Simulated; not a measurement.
# 6 H2O + 1 NH3 in a periodic box: molecular dynamics, part 3 of 3

The plan is to see how the packed molecules move, order and perhaps react. The start is relaxed first. Runs: 300 steps of 0.5 fs under a Langevin thermostat at 400 K; 400 steps of 0.5 fs under a Langevin thermostat at 400 K. The molecules were packed at random to 1.186 g/cm³.

DFT PBE, plane waves, PAW, scalar-relativistic, no spin polarisation. The steps go on from the part before.

### 10 Frames and traces

One step in 21; energies are changes from step 0; msd is the mean square displacement from the start, the centre of mass held:

| time (fs) | T (K) | potential energy change (meV/atom) | msd H (Å²) | msd N (Å²) | msd O (Å²) |
| --- | --- | --- | --- | --- | --- |
| 0.0 | 382 | 0.0 | 0.000 | 0.000 | 0.000 |
| 10.5 | 465 | -22.6 | 0.073 | 0.002 | 0.005 |
| 21.0 | 396 | -17.3 | 0.226 | 0.005 | 0.015 |
| 31.5 | 398 | -11.2 | 0.315 | 0.009 | 0.028 |
| 42.0 | 482 | -22.0 | 0.364 | 0.020 | 0.039 |
| 52.5 | 360 | -21.2 | 0.392 | 0.026 | 0.047 |
| 63.0 | 376 | -32.3 | 0.419 | 0.062 | 0.049 |
| 73.5 | 382 | -31.1 | 0.454 | 0.078 | 0.061 |
| 84.0 | 310 | -27.1 | 0.549 | 0.088 | 0.069 |
| 94.5 | 353 | -25.4 | 0.703 | 0.109 | 0.066 |
| 105.0 | 353 | -30.8 | 0.871 | 0.137 | 0.069 |
| 115.5 | 308 | -29.0 | 1.000 | 0.158 | 0.073 |
| 126.0 | 349 | -27.9 | 1.138 | 0.197 | 0.073 |
| 136.5 | 266 | -25.4 | 1.210 | 0.222 | 0.075 |
| 147.0 | 269 | -25.4 | 1.318 | 0.276 | 0.072 |
| 157.5 | 351 | -28.6 | 1.356 | 0.293 | 0.069 |
| 168.0 | 484 | -30.3 | 1.372 | 0.236 | 0.079 |
| 178.5 | 528 | -31.4 | 1.308 | 0.204 | 0.099 |
| 189.0 | 403 | -25.5 | 1.254 | 0.185 | 0.120 |
| 199.5 | 489 | -26.0 | 1.262 | 0.153 | 0.127 |
| 200.0 | 534 | -30.4 | 1.255 | 0.152 | 0.128 |

time (fs), T (K) and a bar:
```
      0.0        382 #############
      8.5        448 ####################
     17.5        366 ###########
     26.0        354 ##########
     35.0        385 #############
     43.5        462 ######################
     52.0        353 ##########
     61.0        344 #########
     69.5        371 ############
     78.5        298 ###
     87.0        370 ############
     95.5        362 ###########
    104.5        338 ########
    113.0        292 ###
    121.5        268 
    130.5        340 ########
    139.0        364 ###########
    148.0        284 ##
    156.5        387 #############
    165.0        358 ##########
    174.0        474 #######################
    182.5        499 ##########################
    191.5        355 ##########
    200.0        534 ##############################
```

Pair distribution over the second half of the run:

| r (Å) | g H–H | g O–H | g O–O |
| --- | --- | --- | --- |
| 0.68 | 0.00 | 0.00 | 0.00 |
| 0.84 | 0.00 | 1.19 | 0.00 |
| 1.00 | 0.00 | 10.23 | 0.00 |
| 1.16 | 0.00 | 0.42 | 0.00 |
| 1.32 | 0.02 | 0.02 | 0.00 |
| 1.48 | 1.34 | 0.29 | 0.00 |
| 1.64 | 1.51 | 0.60 | 0.00 |
| 1.80 | 0.34 | 0.65 | 0.00 |
| 1.96 | 0.54 | 0.39 | 0.00 |
| 2.12 | 1.20 | 0.36 | 0.00 |
| 2.28 | 1.50 | 0.45 | 0.00 |
| 2.44 | 1.27 | 0.59 | 0.85 |
| 2.60 | 0.97 | 0.86 | 1.24 |

First peaks of g(r) (not always the tallest), and, where a minimum follows, the mean number of second-named atoms round a first-named one up to the next minimum:

| pair | peak (Å) | height | minimum (Å) | neighbours |
| --- | --- | --- | --- | --- |
| H–H | 1.56 | 1.9 | 1.88 | 1.4 |
| O–H | 1.00 | 10.2 | 1.24 | 2.0 |

### 11 Snapshots as a file

Positions (Å) and forces (eV/Å):

```xyz
22
Lattice="5.596 0.000 0.000 0.000 5.596 0.000 0.000 0.000 5.596" Properties=species:S:1:pos:R:3:forces:R:3 pbc="T T T" time_fs=40.0 T=385 dE=-0.2080
O     4.169    2.880    5.899   -1.056    0.169   -0.575
H     4.951    2.568    6.363    0.095   -0.156    0.430
H     3.438    2.253    6.051    0.408   -0.400    0.151
O     1.674    1.183    0.793    2.410    0.767   -1.655
H     1.103    0.465    0.603   -1.371   -1.473   -0.331
H     1.186    1.721    1.382   -1.155    0.993    1.960
O     0.658    4.254    1.254    1.098   -0.452   -0.661
H     1.331    4.149    1.952    0.089    0.122    0.367
H     1.223    4.088    0.456   -0.751   -0.083    0.266
O     5.045    5.259    4.397   -1.417    0.997    1.803
H     4.226    5.052    3.908    0.198   -0.313   -1.080
H     4.518    5.479    5.270    1.645   -0.322   -0.753
O     3.889   -0.072    1.449   -2.460   -0.364   -0.683
H     2.900    0.259    1.361    2.142   -0.233    0.276
H     3.807   -1.042    1.212    0.423    0.700    0.493
O     5.927    1.952    3.046    0.886   -0.637   -0.787
H     5.504    2.772    3.238   -0.927    1.222    0.453
H     5.595    1.301    3.687   -0.417   -0.751    0.206
N     2.374    3.823    3.716    0.212    0.240    2.049
H     1.578    4.475    3.880    0.212   -0.285   -0.075
H     1.925    2.914    3.597   -0.339   -0.282   -0.388
H     2.753    3.659    4.698    0.073    0.542   -1.466
22
Lattice="5.596 0.000 0.000 0.000 5.596 0.000 0.000 0.000 5.596" Properties=species:S:1:pos:R:3:forces:R:3 pbc="T T T" time_fs=80.0 T=323 dE=-0.5413
O     4.290    2.643    5.926    1.614    1.358    0.486
H     4.584    2.254    6.771   -0.118   -0.155    0.115
H     3.573    2.085    5.713   -1.678   -1.264   -0.549
O     1.763    1.229    0.778   -1.987   -0.085   -0.237
H     1.323    0.494    0.260    0.461    0.657    0.568
H     1.043    1.453    1.472    0.977   -0.283   -0.384
O     0.829    4.257    1.143   -0.678   -0.378   -0.394
H     1.469    3.889    1.746    0.692   -0.347    0.424
H     0.412    3.467    0.731    0.169    0.707   -0.081
O     5.136    5.421    4.511   -1.314   -0.112    1.584
H     4.408    4.827    4.202    0.487    0.157   -0.519
H     4.776    5.500    5.494    0.642    0.151   -1.179
O     3.885    0.123    1.377   -1.121   -1.586    1.436
H     2.924    0.497    1.324    1.000   -0.074   -0.272
H     3.721   -0.689    1.959    0.650    1.112   -0.936
O     5.860    1.899    3.038   -0.911   -1.346    0.676
H     5.351    2.718    3.144   -0.071    0.075    0.215
H     5.352    1.151    3.639    1.159    1.173   -1.091
N     2.603    3.778    3.731    1.249   -0.192   -0.770
H     1.945    4.514    3.541   -0.668    0.264    0.385
H     2.164    2.875    3.607   -0.524   -0.241   -0.319
H     2.865    3.771    4.699   -0.029    0.409    0.843
22
Lattice="5.596 0.000 0.000 0.000 5.596 0.000 0.000 0.000 5.596" Properties=species:S:1:pos:R:3:forces:R:3 pbc="T T T" time_fs=120.0 T=338 dE=-0.5567
O     4.409    2.431    6.010   -0.524    0.357   -0.959
H     3.991    1.578    6.336    0.298    1.437   -0.817
H     4.035    2.775    5.127    0.247   -0.999    1.491
O     1.717    1.286    0.887   -0.530   -0.890   -1.106
H     0.965    0.814    0.427    1.178    0.496    0.250
H     1.277    1.453    1.750   -0.282    0.107    0.642
O     0.969    4.106    1.205   -0.832   -0.225   -0.195
H     1.631    3.413    1.145    0.338   -0.386   -0.053
H     0.165    3.571    0.955    0.464    0.327    0.208
O     5.139    5.377    4.527   -1.117    0.547    0.313
H     4.336    5.013    4.062    0.627   -0.330    0.038
H     4.718    5.556    5.426    0.527   -0.443   -0.586
O     3.838   -0.270    1.393   -0.793    0.876   -0.113
H     2.890   -0.010    1.191    0.272    0.085    0.147
H     3.836   -1.214    1.559    0.205   -0.696    0.013
O     5.819    1.895    2.956   -1.288   -1.254    1.838
H     6.001    2.602    3.597    0.035    0.262   -0.209
H     5.313    1.194    3.585    1.500    0.837   -1.275
N     2.767    3.888    3.757    1.318   -0.172    0.641
H     2.504    4.716    3.260   -0.622    0.466   -0.379
H     2.480    3.075    3.253   -0.291   -0.541   -0.477
H     2.325    3.876    4.655   -0.730    0.137    0.588
22
Lattice="5.596 0.000 0.000 0.000 5.596 0.000 0.000 0.000 5.596" Properties=species:S:1:pos:R:3:forces:R:3 pbc="T T T" time_fs=160.0 T=319 dE=-0.4360
O     4.351    2.626    5.849    0.224   -0.209    0.204
H     3.778    1.945    6.243   -0.160    0.004   -0.253
H     3.842    3.052    5.124   -0.283    0.206   -0.034
O     1.800    1.239    0.928    1.305    0.507    0.252
H     1.255    0.777    0.301   -0.773   -0.602   -0.458
H     1.280    1.414    1.749   -0.560   -0.068    0.193
O     0.986    3.828    1.295    2.553   -0.271   -0.936
H     1.397    3.124    0.688   -0.904    1.132    1.309
H     0.070    3.604    1.274   -1.448   -0.451   -0.240
O     5.192    5.409    4.490   -0.210   -0.407   -1.105
H     4.422    4.989    4.038    0.641   -0.237   -0.254
H     4.735    5.506    5.320   -0.228    0.187    2.014
O     3.833   -0.412    1.361   -0.019    2.125    0.683
H     2.985    0.122    1.350    0.367   -0.115   -0.176
H     3.532   -1.272    1.137   -0.354   -1.823   -0.470
O     5.967    1.760    3.153    0.304    2.352    0.149
H     5.886    2.619    3.656    0.273   -0.896   -0.954
H     5.366    1.188    3.656    0.005   -1.104    0.453
N     2.832    4.035    3.956   -0.544   -2.190    2.803
H     2.769    4.861    3.498    0.353    3.321   -2.657
H     2.847    3.307    3.286   -0.205   -0.759   -1.190
H     1.880    4.078    4.311   -0.336   -0.701    0.670
22
Lattice="5.596 0.000 0.000 0.000 5.596 0.000 0.000 0.000 5.596" Properties=species:S:1:pos:R:3:forces:R:3 pbc="T T T" time_fs=200.0 T=534 dE=-0.6678
O     4.077    2.815    5.857   -1.100    0.371   -1.779
H     3.658    1.922    5.885    0.287    0.765    0.180
H     3.521    3.323    5.028    0.825   -0.956    1.208
O     1.782    1.099    1.126    1.039    0.443   -0.911
H     1.150    0.888    0.422   -0.399   -0.334    0.230
H     1.387    0.955    2.031   -0.948    0.123   -0.229
O     1.012    3.741    1.414   -0.409   -0.927   -0.655
H     1.476    2.865    1.358    0.079    0.538   -0.012
H     0.372    3.607    0.668   -0.062    0.290    0.711
O     5.184    5.506    4.811   -0.918   -0.587   -0.497
H     4.736    5.130    4.019    0.495   -0.130    0.051
H     4.483    5.321    5.509    0.675    0.614    0.521
O     3.823   -0.335    1.474    0.382   -2.233   -0.326
H     2.976    0.140    1.357   -0.489    0.241   -0.209
H     3.629   -1.299    1.160    0.407    1.202    0.936
O     6.057    1.539    3.110    0.774    0.386    0.154
H     5.716    2.335    2.674   -0.415    0.182    0.025
H     5.469    1.135    3.774   -0.296    0.183    0.476
N     2.438    4.053    4.130   -0.516   -3.462    1.430
H     2.505    4.822    3.551    0.147    1.753   -2.100
H     1.836    3.283    3.719    0.883    1.143    0.008
H     1.880    4.338    4.915   -0.442    0.394    0.788
```

On run 2: Against a set 400 K the second half averages 372 K with a spread of 78 K (in equilibrium 22 atoms would scatter by about 70 K, over a far longer run). Over the second half H atoms stand 1.1 Å (root mean square) from where they began, and the farthest move is 2.2 Å.

### 12 What came out

The summary covers parts 1 to 3.

| quantity | value |
| --- | --- |
| relaxation of the start | 10 moves, 4.172 eV lower |
| run 1: length | 300 steps of 0.5 fs |
| run 1: temperature, first and last step | 382 and 274 K |
| run 1: temperature, second half | mean 354 K, from 219 to 446 K |
| run 1: potential energy, second half | +38 meV/atom from this run's first step |
| run 1: mean square displacement, second half | H 0.315, O 0.106, N 0.026 Å² |
| run 2: length | 400 steps of 0.5 fs |
| run 2: temperature, first and last step | 382 and 534 K |
| run 2: temperature, second half | mean 372 K, from 234 to 555 K |
| run 2: potential energy, second half | -27 meV/atom from this run's first step |
| run 2: mean square displacement, second half | H 1.2, N 0.209, O 0.084 Å² |

**Reading.** Mean temperatures of the second halves: 354 K, 372 K. In the last run: over the second half H atoms stand 1.1 Å (root mean square) from where they began, and the farthest move is 2.2 Å. 200 fs on 22 atoms is far too short and small for converged averages. The nuclei move classically, without zero-point motion, which matters most for hydrogen. Accuracy level and mesh were kept low to afford the steps.

Wall-clock times with 22 atoms in the input: PBE relaxation, 18 s; PBE dynamics run (2 runs), 4.5 to 6 min each. They ran on one thread of Arm Neoverse V1. Launch command: `dft run input.yaml --threads 1 --pin off --max-ram 3072MiB --backend cpu --events-out ev --progress --plain --runs-dir out`. Each time covers all that its run computed. The hosts were shared with other jobs. The program was a development build.
